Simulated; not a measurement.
# 216-atom supercell of rutile SiO2, part 2 of 3

unnamed code, PAW. The steps go on from the part before.

## (3) Single point with HSE06

Contents of in.yaml:

```yaml
crystal:
  lattice:
    - [12.583040, 0.000000, 0.000000]
    - [0.000000, 12.583040, 0.000000]
    - [0.000000, 0.000000, 10.714191]
  atoms:
    - { symbol: Si, position: [0.000000, 0.000000, 0.000000] }
    - { symbol: Si, position: [0.000000, 0.000000, 0.250000] }
    - { symbol: Si, position: [0.000000, 0.000000, 0.500000] }
    - { symbol: Si, position: [0.000000, 0.000000, 0.750000] }
    # ... 212 atom lines left out here ...
kpoints:
  mp_grid: { grid: [1, 1, 1] }
hamiltonian:
  xc: hse06
scf:
  occupations: { method: fermi_dirac, width: 0.01 }
output:
  forces: true
  eigenvalues: true
  populations: true
  eigenstates: { kpoints: [[0, 0, 0]], e_range: [-6.0, 6.0], localisation: true }
```

The log of the run:

```text
Pseudopotentials: kind: paw
Functional definition: HSE06
  parameter a = 0.25
  parameter omega = 0.11/bohr
  exchange = pbe_x - a*pbe_x_sr(omega) + a*exact_x_sr(omega)
  correlation = pbe_c
Crystal: 216 atoms, lattice volume = 1696.409 Å³
Basis set: ecut = 420 eV, 33151 PW (Γ), exchange–correlation on 180×180×144 points (8 copies of the dense FFT grid, shifted against one another)
Bands: 792, of which v1, the nominal top of the filled ones, is band 576 counted from 1 (575 counted from 0)
Symmetry: 576 space group operations
Space group: P42/mnm (ITA 136), of the structure as read, at distance tolerance 1.2e-4 Å
k-points: 1
Non-local potential: Si, projectors of the file, l = 0: 2, l = 1: 2, l = 2: 2
Non-local potential: O, projectors of the file, l = 0: 2, l = 1: 2, l = 2: 1
PAW form: soft (Blöchl's): semilocal exchange-correlation on the pseudo side does not see the compensation charge
PAW frozen core: Si, regenerated for the run's functional, and the local potential with it (the file was generated under x = pbe(κ = 0.804, μ = 0.2195149727645171), c = pbe(β = 0.06672455060314922))
PAW frozen core: O, regenerated for the run's functional, and the local potential with it (the file was generated under x = pbe(κ = 0.804, μ = 0.2195149727645171), c = pbe(β = 0.06672455060314922))
PAW one-centre angular grid: Si, 110 points (default); XC on 64 Gauss nodes
PAW one-centre angular grid: O, 110 points (default); XC on 96 Gauss nodes
Initial density: superposition of atomic densities (neutral atoms: chi_scale 0, normalization atom), corrected by the library's trained network
Initial wavefunctions: pseudopotential atomic-orbital guess
Functional: x = pbe(κ = 0.804, μ = 0.2195149727645171), c = pbe(β = 0.06672455060314922), warm-up for x = pbe(κ = 0.804, μ = 0.2195149727645171) + 0.25 (exact − pbe) at short range (hse, ω = 0.20786987370883472 Å⁻¹), c = pbe(β = 0.06672455060314922); HSE06 as pw.x's `hse` composes it (authors' and Libxc's form: `xc: wpbeh`)
SCF iter   1: F=—  HF=-127691.613988 eV  |F-HF|=—  |Δ(HF+E_count)|=         —  Δρ=3.22e-3  dr2=7.54e-2  ethr=1.77e-3  ⟨swp⟩=20.0  Hψ=4216  notcnv=1
preconditioner: auto → none  [insulator: Δε(μ)=5.425 eV  Ē_g=18.673 eV  σ=0.010 eV  W_gap=1.00  n_scr=480 (ndim 8)  ℏωp=30.6 eV  f_vac=0.000  D(μ)=0.00/eV (n_scr^D=0)]
SCF iter   2: F=—  HF=-127691.646403 eV  |F-HF|=—  |Δ(HF+E_count)|=   3.24e-2  Δρ=1.45e-3  dr2=7.96e-3  ethr=6.55e-6  ⟨swp⟩=19.0  Hψ=3112  notcnv=0
iter 3 solved again at ethr=6.10e-8 eV; its pass at ethr=6.91e-7 eV (dr2=7.02e-4 eV) is discarded
SCF iter   3: F=-127691.652805 eV  HF=-127691.651938 eV  |F-HF|=8.67e-4  |Δ(HF+E_count)|=   5.54e-3  Δρ=4.29e-4  dr2=6.87e-4  ethr=6.10e-8  ⟨swp⟩=5.0  Hψ=3053  notcnv=0  defer=2
SCF 1 stopped early in 3 iterations: F = -127691.652805 eV  dr2 = 6.87e-4
Initial density: handed on by an earlier stage of this run
Initial wavefunctions: those handed on with the density
Functional: x = pbe(κ = 0.804, μ = 0.2195149727645171) + 0.25 (exact − pbe) at short range (hse, ω = 0.20786987370883472 Å⁻¹), c = pbe(β = 0.06672455060314922); HSE06 as pw.x's `hse` composes it (authors' and Libxc's form: `xc: wpbeh`)
Exchange kernel: α = 0.2500, screened, ω = 0.2079 Å⁻¹, Wigner–Seitz truncation, v(0) = 973.8710 eV·Å³, q-mesh 1×1×1, nearest image of the exchange supercell L = 10.71 Å, pair-density grid 90×90×72, without the augmentation charges, whose exchange is taken in its separable form (the finest that the files' search goes to), smooth part of the exact exchange by density-matrix convolution of real orbit [...]
Frozen-core exchange: fock
SCF iter   1: F=—  HF=-127721.305103 eV  |F-HF|=—  |Δ(HF+E_count)|=         —  Δρ=8.94e-3  dr2=8.58e-1  ethr=5.96e-7  ⟨swp⟩=13.0  Hψ=4331  notcnv=0
preconditioner: auto → none  [insulator: Δε(μ)=7.532 eV  Ē_g=21.372 eV  σ=0.010 eV  W_gap=1.00  n_scr=480 (ndim 8)  ℏωp=30.6 eV  f_vac=0.000  D(μ)=0.00/eV (n_scr^D=0)]
SCF iter   2: F=—  HF=-127720.972041 eV  |F-HF|=—  |Δ(HF+E_count)|=   3.33e-1  Δρ=4.51e-3  dr2=1.43e-1  ethr=5.96e-7  ⟨swp⟩=5.0  Hψ=3107  notcnv=0
SCF iter   3: F=—  HF=-127721.289268 eV  |F-HF|=—  |Δ(HF+E_count)|=   3.17e-1  Δρ=1.64e-3  dr2=4.13e-2  ethr=5.96e-7  ⟨swp⟩=6.0  Hψ=3082  notcnv=0
SCF iter   4: F=—  HF=-127721.275877 eV  |F-HF|=—  |Δ(HF+E_count)|=   1.34e-2  Δρ=3.22e-4  dr2=1.38e-3  ethr=5.96e-7  ⟨swp⟩=4.0  Hψ=2843  notcnv=0
SCF iter   5: F=—  HF=-127721.278767 eV  |F-HF|=—  |Δ(HF+E_count)|=   2.89e-3  Δρ=1.66e-4  dr2=3.26e-4  ethr=9.72e-8  ⟨swp⟩=7.0  Hψ=2275  notcnv=0
SCF iter   6: F=-127721.278696 eV  HF=-127721.278702 eV  |F-HF|=6.26e-6  |Δ(HF+E_count)|=   6.44e-5  Δρ=4.32e-5  dr2=3.23e-5  ethr=2.72e-8  ⟨swp⟩=3.0  Hψ=1415  notcnv=0
SCF 2 stopped early in 6 iterations: F = -127721.278696 eV  dr2 = 3.23e-5
  Residual-converged pass: ⟨swp⟩=4.0  Hψ=2329  notcnv=0  max |occ|·‖R‖ = 6.6e-6 eV (tolerance 6.7e-6 eV)  dr2=2.93e-5  dr2_onsite=8.18e-7  max |Δocc| = 0.0e0
hybrid outer 1: dexx = +3.939e-1 eV, tail = 4.43e-4 eV
SCF iter   1: F=—  HF=-127721.274041 eV  |F-HF|=—  |Δ(HF+E_count)|=         —  Δρ=9.07e-5  dr2=8.53e-5  ethr=1.92e-7  ⟨swp⟩=12.0  Hψ=2329  notcnv=0
preconditioner: auto → none  [insulator: Δε(μ)=7.503 eV  Ē_g=21.348 eV  σ=0.010 eV  W_gap=1.00  n_scr=480 (ndim 8)  ℏωp=30.6 eV  f_vac=0.000  D(μ)=0.00/eV (n_scr^D=0)]
SCF iter   2: F=—  HF=-127721.274012 eV  |F-HF|=—  |Δ(HF+E_count)|=   2.90e-5  Δρ=1.39e-5  dr2=1.22e-6  ethr=7.06e-9  ⟨swp⟩=3.0  Hψ=1799  notcnv=0
SCF iter   3: F=—  HF=-127721.274017 eV  |F-HF|=—  |Δ(HF+E_count)|=   4.44e-6  Δρ=5.57e-6  dr2=2.66e-7  ethr=6.38e-11  ⟨swp⟩=9.0  Hψ=2570  notcnv=0
SCF iter   4: F=-127721.274017 eV  HF=-127721.274017 eV  |F-HF|=2.62e-10  |Δ(HF+E_count)|=   7.39e-8  Δρ=6.89e-7  dr2=3.76e-9  ethr=2.12e-11  ⟨swp⟩=3.0  Hψ=1838  notcnv=0
SCF 3 converged in 4 iterations: F = -127721.274017 eV  dr2 = 3.76e-9
  Residual-converged pass: ⟨swp⟩=2.0  Hψ=1367  notcnv=0  max |occ|·‖R‖ = 3.5e-6 eV (tolerance 4.6e-6 eV)  dr2=4.33e-9  dr2_onsite=4.25e-10  max |Δocc| = 0.0e0
hybrid outer 2: dexx = +4.285e-6 eV, tail = 7.69e-8 eV, Δε = 1.26e-3 eV (about 1.77e-5 eV left of the loop's levels), ΔF = 2.14e-3 eV/Å (tail 1.46e-4)
NSCF: frozen V_eff on 1 k-points
hybrid SCF converged: 2 outer / 10 inner (+3 warm-up), last move |dexx| = 4.28e-6 eV, tail = 7.69e-8 eV
Stability not checked: this state was not tested for a lower state beside it, because the functional holds exact exchange (a hybrid, or Hartree-Fock), whose exchange loop this test does not read (fock_operator; see scf.lower_state_search)
Free energy (F): -127721.274017 eV
Harris-Foulkes:  -127721.274017 eV  (|F-HF|=2.62e-10)
Internal energy: -127721.274017 eV  (E = F + TS)
E sigma→0 (E₀):  -127721.274017 eV
Fermi energy:    12.775026 eV
--- Per-component energies (eV) ---
  E_band       = 104.825406
  E_kinetic    = 29429.776805
  E_local      = -44097.587854  (includes V_loc(G=0)·N_el)
  E_nonlocal   = 8280.298778
  E_hartree    = 15723.036836
  E_xc         = -11926.528599
  E_vxc        = -13778.338890  (∫ρ·V_xc dr)
  E_exx        = -3334.391289  (= α·E_x^exact, valence–valence)
  E_paw        = -59416.543480  (= ΣΔE_a)
  E_vpaw       = -4506.987312  (= ΣTr[D̂ρ^β])
  E_aug_tail   = 0.364005  (compensation charges beyond the density's cutoff)
  E_ewald      = -62371.603794
  E_core_change = -8.095398  (= ΣΔE_core)
  E_smearing   = -0.000000  (= −TS)
  E_closure    = -0.000027  (closes the sum)
  Σ components = -127721.274017   (vs F -127721.274017, Δ=1.46e-11)
--- Forces (eV/Å), atoms counted from 1 ---
  atom   1  Si    -0.00000000    -0.00000000    -0.00000000
  atom   2  Si    -0.00000000     0.00000000    -0.00000000
  atom   3  Si    -0.00000000     0.00000000    -0.00000000
  atom   4  Si    -0.00000000     0.00000000    -0.00000000
  atom   5  Si    -0.00000000    -0.00000000    -0.00000000
  atom   6  Si    -0.00000000     0.00000000    -0.00000000
  atom   7  Si    -0.00000000     0.00000000    -0.00000000
  atom   8  Si    -0.00000000     0.00000000    -0.00000000
  atom   9  Si    -0.00000000    -0.00000000    -0.00000000
  atom  10  Si    -0.00000000    -0.00000000    -0.00000000
  atom  11  Si    -0.00000000     0.00000000    -0.00000000
  atom  12  Si    -0.00000000     0.00000000    -0.00000000
  atom  13  Si    -0.00000000    -0.00000000    -0.00000000
  atom  14  Si    -0.00000000     0.00000000    -0.00000000
  atom  15  Si    -0.00000000    -0.00000000    -0.00000000
  atom  16  Si    -0.00000000     0.00000000    -0.00000000
  atom  17  Si    -0.00000000     0.00000000    -0.00000000
  atom  18  Si    -0.00000000     0.00000000    -0.00000000
  atom  19  Si    -0.00000000     0.00000000    -0.00000000
  atom  20  Si    -0.00000000     0.00000000    -0.00000000
  atom  21  Si    -0.00000000    -0.00000000    -0.00000000
  atom  22  Si    -0.00000000     0.00000000    -0.00000000
  atom  23  Si    -0.00000000     0.00000000    -0.00000000
  atom  24  Si    -0.00000000     0.00000000    -0.00000000
  atom  25  Si    -0.00000000    -0.00000000    -0.00000000
  atom  26  Si    -0.00000000    -0.00000000    -0.00000000
  atom  27  Si    -0.00000000    -0.00000000    -0.00000000
  atom  28  Si    -0.00000000    -0.00000000    -0.00000000
  atom  29  Si    -0.00000000    -0.00000000    -0.00000000
  atom  30  Si    -0.00000000    -0.00000000    -0.00000000
  atom  31  Si    -0.00000000    -0.00000000    -0.00000000
  atom  32  Si    -0.00000000     0.00000000    -0.00000000
  atom  33  Si    -0.00000000    -0.00000000    -0.00000000
  atom  34  Si    -0.00000000    -0.00000000    -0.00000000
  atom  35  Si    -0.00000000    -0.00000000    -0.00000000
  atom  36  Si    -0.00000000    -0.00000000    -0.00000000
  atom  37  Si     0.00000000    -0.00000000     0.00000000
  atom  38  Si     0.00000000    -0.00000000     0.00000000
  atom  39  Si     0.00000000     0.00000000     0.00000000
  atom  40  Si     0.00000000    -0.00000000     0.00000000
  atom  41  Si     0.00000000    -0.00000000     0.00000000
  atom  42  Si     0.00000000     0.00000000     0.00000000
  atom  43  Si     0.00000000     0.00000000     0.00000000
  atom  44  Si     0.00000000    -0.00000000     0.00000000
  atom  45  Si     0.00000000    -0.00000000     0.00000000
  atom  46  Si     0.00000000    -0.00000000     0.00000000
  atom  47  Si     0.00000000     0.00000000     0.00000000
  atom  48  Si     0.00000000    -0.00000000     0.00000000
  atom  49  Si     0.00000000     0.00000000     0.00000000
  atom  50  Si     0.00000000     0.00000000     0.00000000
  atom  51  Si     0.00000000     0.00000000     0.00000000
  atom  52  Si     0.00000000     0.00000000     0.00000000
  atom  53  Si     0.00000000     0.00000000     0.00000000
  atom  54  Si     0.00000000     0.00000000     0.00000000
  atom  55  Si     0.00000000     0.00000000     0.00000000
  atom  56  Si     0.00000000     0.00000000     0.00000000
  atom  57  Si     0.00000000     0.00000000     0.00000000
  atom  58  Si     0.00000000     0.00000000     0.00000000
  atom  59  Si     0.00000000     0.00000000     0.00000000
  atom  60  Si     0.00000000     0.00000000     0.00000000
  atom  61  Si     0.00000000     0.00000000     0.00000000
  atom  62  Si     0.00000000     0.00000000     0.00000000
  atom  63  Si     0.00000000     0.00000000     0.00000000
  atom  64  Si     0.00000000     0.00000000     0.00000000
  atom  65  Si     0.00000000     0.00000000     0.00000000
  atom  66  Si     0.00000000     0.00000000     0.00000000
  atom  67  Si     0.00000000     0.00000000     0.00000000
  atom  68  Si     0.00000000     0.00000000     0.00000000
  atom  69  Si     0.00000000    -0.00000000     0.00000000
  atom  70  Si     0.00000000    -0.00000000     0.00000000
  atom  71  Si     0.00000000     0.00000000     0.00000000
  atom  72  Si     0.00000000     0.00000000     0.00000000
  atom  73  O      0.08344514     0.08344514    -0.00000000
  atom  74  O      0.08344514     0.08344514     0.00000000
  atom  75  O      0.08344514     0.08344514    -0.00000000
  atom  76  O      0.08344514     0.08344514    -0.00000000
  atom  77  O      0.08344514     0.08344514     0.00000000
  atom  78  O      0.08344514     0.08344514     0.00000000
  atom  79  O      0.08344514     0.08344514     0.00000000
  atom  80  O      0.08344514     0.08344514     0.00000000
  atom  81  O      0.08344514     0.08344514     0.00000000
  atom  82  O      0.08344514     0.08344514     0.00000000
  atom  83  O      0.08344514     0.08344514     0.00000000
  atom  84  O      0.08344514     0.08344514     0.00000000
  atom  85  O      0.08344514     0.08344514    -0.00000000
  atom  86  O      0.08344514     0.08344514    -0.00000000
  atom  87  O      0.08344514     0.08344514    -0.00000000
  atom  88  O      0.08344514     0.08344514     0.00000000
  atom  89  O      0.08344514     0.08344514     0.00000000
  atom  90  O      0.08344514     0.08344514     0.00000000
  atom  91  O      0.08344514     0.08344514     0.00000000
  atom  92  O      0.08344514     0.08344514    -0.00000000
  atom  93  O      0.08344514     0.08344514    -0.00000000
  atom  94  O      0.08344514     0.08344514    -0.00000000
  atom  95  O      0.08344514     0.08344514     0.00000000
  atom  96  O      0.08344514     0.08344514    -0.00000000
  atom  97  O      0.08344514     0.08344514     0.00000000
  atom  98  O      0.08344514     0.08344514     0.00000000
  atom  99  O      0.08344514     0.08344514     0.00000000
  atom 100  O      0.08344514     0.08344514     0.00000000
  atom 101  O      0.08344514     0.08344514     0.00000000
  atom 102  O      0.08344514     0.08344514     0.00000000
  atom 103  O      0.08344514     0.08344514     0.00000000
  atom 104  O      0.08344514     0.08344514     0.00000000
  atom 105  O      0.08344514     0.08344514     0.00000000
  atom 106  O      0.08344514     0.08344514     0.00000000
  atom 107  O      0.08344514     0.08344514     0.00000000
  atom 108  O      0.08344514     0.08344514     0.00000000
  atom 109  O     -0.08344514    -0.08344514    -0.00000000
  atom 110  O     -0.08344514    -0.08344514    -0.00000000
  atom 111  O     -0.08344514    -0.08344514    -0.00000000
  atom 112  O     -0.08344514    -0.08344514    -0.00000000
  atom 113  O     -0.08344514    -0.08344514    -0.00000000
  atom 114  O     -0.08344514    -0.08344514    -0.00000000
  atom 115  O     -0.08344514    -0.08344514    -0.00000000
  atom 116  O     -0.08344514    -0.08344514    -0.00000000
  atom 117  O     -0.08344514    -0.08344514    -0.00000000
  atom 118  O     -0.08344514    -0.08344514    -0.00000000
  atom 119  O     -0.08344514    -0.08344514    -0.00000000
  atom 120  O     -0.08344514    -0.08344514    -0.00000000
  atom 121  O     -0.08344514    -0.08344514     0.00000000
  atom 122  O     -0.08344514    -0.08344514     0.00000000
  atom 123  O     -0.08344514    -0.08344514     0.00000000
  atom 124  O     -0.08344514    -0.08344514     0.00000000
  atom 125  O     -0.08344514    -0.08344514    -0.00000000
  atom 126  O     -0.08344514    -0.08344514     0.00000000
  atom 127  O     -0.08344514    -0.08344514     0.00000000
  atom 128  O     -0.08344514    -0.08344514     0.00000000
  atom 129  O     -0.08344514    -0.08344514     0.00000000
  atom 130  O     -0.08344514    -0.08344514     0.00000000
  atom 131  O     -0.08344514    -0.08344514     0.00000000
  atom 132  O     -0.08344514    -0.08344514     0.00000000
  atom 133  O     -0.08344514    -0.08344514    -0.00000000
  atom 134  O     -0.08344514    -0.08344514    -0.00000000
  atom 135  O     -0.08344514    -0.08344514    -0.00000000
  atom 136  O     -0.08344514    -0.08344514    -0.00000000
  atom 137  O     -0.08344514    -0.08344514    -0.00000000
  atom 138  O     -0.08344514    -0.08344514    -0.00000000
  atom 139  O     -0.08344514    -0.08344514    -0.00000000
  atom 140  O     -0.08344514    -0.08344514    -0.00000000
  atom 141  O     -0.08344514    -0.08344514    -0.00000000
  atom 142  O     -0.08344514    -0.08344514    -0.00000000
  atom 143  O     -0.08344514    -0.08344514     0.00000000
  atom 144  O     -0.08344514    -0.08344514    -0.00000000
  atom 145  O     -0.08344514     0.08344514     0.00000000
  atom 146  O     -0.08344514     0.08344514    -0.00000000
  atom 147  O     -0.08344514     0.08344514    -0.00000000
  atom 148  O     -0.08344514     0.08344514    -0.00000000
  atom 149  O     -0.08344514     0.08344514     0.00000000
  atom 150  O     -0.08344514     0.08344514     0.00000000
  atom 151  O     -0.08344514     0.08344514     0.00000000
  atom 152  O     -0.08344514     0.08344514    -0.00000000
  atom 153  O     -0.08344514     0.08344514    -0.00000000
  atom 154  O     -0.08344514     0.08344514    -0.00000000
  atom 155  O     -0.08344514     0.08344514    -0.00000000
  atom 156  O     -0.08344514     0.08344514    -0.00000000
  atom 157  O     -0.08344514     0.08344514     0.00000000
  atom 158  O     -0.08344514     0.08344514     0.00000000
  atom 159  O     -0.08344514     0.08344514     0.00000000
  atom 160  O     -0.08344514     0.08344514     0.00000000
  atom 161  O     -0.08344514     0.08344514     0.00000000
  atom 162  O     -0.08344514     0.08344514     0.00000000
  atom 163  O     -0.08344514     0.08344514     0.00000000
  atom 164  O     -0.08344514     0.08344514     0.00000000
  atom 165  O     -0.08344514     0.08344514     0.00000000
  atom 166  O     -0.08344514     0.08344514     0.00000000
  atom 167  O     -0.08344514     0.08344514     0.00000000
  atom 168  O     -0.08344514     0.08344514     0.00000000
  atom 169  O     -0.08344514     0.08344514     0.00000000
  atom 170  O     -0.08344514     0.08344514     0.00000000
  atom 171  O     -0.08344514     0.08344514     0.00000000
  atom 172  O     -0.08344514     0.08344514     0.00000000
  atom 173  O     -0.08344514     0.08344514    -0.00000000
  atom 174  O     -0.08344514     0.08344514     0.00000000
  atom 175  O     -0.08344514     0.08344514    -0.00000000
  atom 176  O     -0.08344514     0.08344514    -0.00000000
  atom 177  O     -0.08344514     0.08344514    -0.00000000
  atom 178  O     -0.08344514     0.08344514    -0.00000000
  atom 179  O     -0.08344514     0.08344514    -0.00000000
  atom 180  O     -0.08344514     0.08344514     0.00000000
  atom 181  O      0.08344514    -0.08344514    -0.00000000
  atom 182  O      0.08344514    -0.08344514    -0.00000000
  atom 183  O      0.08344514    -0.08344514    -0.00000000
  atom 184  O      0.08344514    -0.08344514    -0.00000000
  atom 185  O      0.08344514    -0.08344514    -0.00000000
  atom 186  O      0.08344514    -0.08344514    -0.00000000
  atom 187  O      0.08344514    -0.08344514    -0.00000000
  atom 188  O      0.08344514    -0.08344514    -0.00000000
  atom 189  O      0.08344514    -0.08344514    -0.00000000
  atom 190  O      0.08344514    -0.08344514    -0.00000000
  atom 191  O      0.08344514    -0.08344514    -0.00000000
  atom 192  O      0.08344514    -0.08344514    -0.00000000
  atom 193  O      0.08344514    -0.08344514    -0.00000000
  atom 194  O      0.08344514    -0.08344514     0.00000000
  atom 195  O      0.08344514    -0.08344514    -0.00000000
  atom 196  O      0.08344514    -0.08344514    -0.00000000
  atom 197  O      0.08344514    -0.08344514    -0.00000000
  atom 198  O      0.08344514    -0.08344514    -0.00000000
  atom 199  O      0.08344514    -0.08344514    -0.00000000
  atom 200  O      0.08344514    -0.08344514    -0.00000000
  atom 201  O      0.08344514    -0.08344514    -0.00000000
  atom 202  O      0.08344514    -0.08344514    -0.00000000
  atom 203  O      0.08344514    -0.08344514    -0.00000000
  atom 204  O      0.08344514    -0.08344514     0.00000000
  atom 205  O      0.08344514    -0.08344514    -0.00000000
  atom 206  O      0.08344514    -0.08344514    -0.00000000
  atom 207  O      0.08344514    -0.08344514    -0.00000000
  atom 208  O      0.08344514    -0.08344514    -0.00000000
  atom 209  O      0.08344514    -0.08344514    -0.00000000
  atom 210  O      0.08344514    -0.08344514    -0.00000000
  atom 211  O      0.08344514    -0.08344514    -0.00000000
  atom 212  O      0.08344514    -0.08344514    -0.00000000
  atom 213  O      0.08344514    -0.08344514     0.00000000
  atom 214  O      0.08344514    -0.08344514     0.00000000
  atom 215  O      0.08344514    -0.08344514    -0.00000000
  atom 216  O      0.08344514    -0.08344514    -0.00000000
  max |Σ_I F_I| component: 5.30e-15 eV/Å
--- Band table (eV) ---
  k-point 0: bands = [... 564 lower levels ..., "8.0117", "8.0117", "8.0117", "8.1964", "8.1964", "8.2051", "8.2051", "8.2802", "8.2802", "8.2802", "8.2802", "9.0241", "16.5260", "17.7026", "17.9718", "17.9718", "17.9718", "17.9718", "18.1292", "18.1292", "18.1292", "18.1292", "18.5540", "18.5540", ... 204 higher levels ...]
--- Löwdin populations: 216 sites ---
  site symbol       q [e]
     0     Si      2.3084
     1     Si      2.3084
[... 214 atoms left out ...]
  spilling = 0.012222 (of n_electrons = 1152.000000)
```

Wall time 3.4 min (1 × data-centre GPU with 8 threads, shared host); peak host memory 8.4 GiB.

Top filled level 9.024 eV, lowest empty level 16.526 eV: 7.50 eV apart at the Γ point alone.

Frontier states and how far they spread:

```
level (eV)  spin  filling  atoms sharing it  main element  its share  largest atom
      0.00  both     2.00             147.4             O       0.99             –
      7.50  both     0.00             198.9             O       0.53             –
```

(Continued in part 3 of 3.)
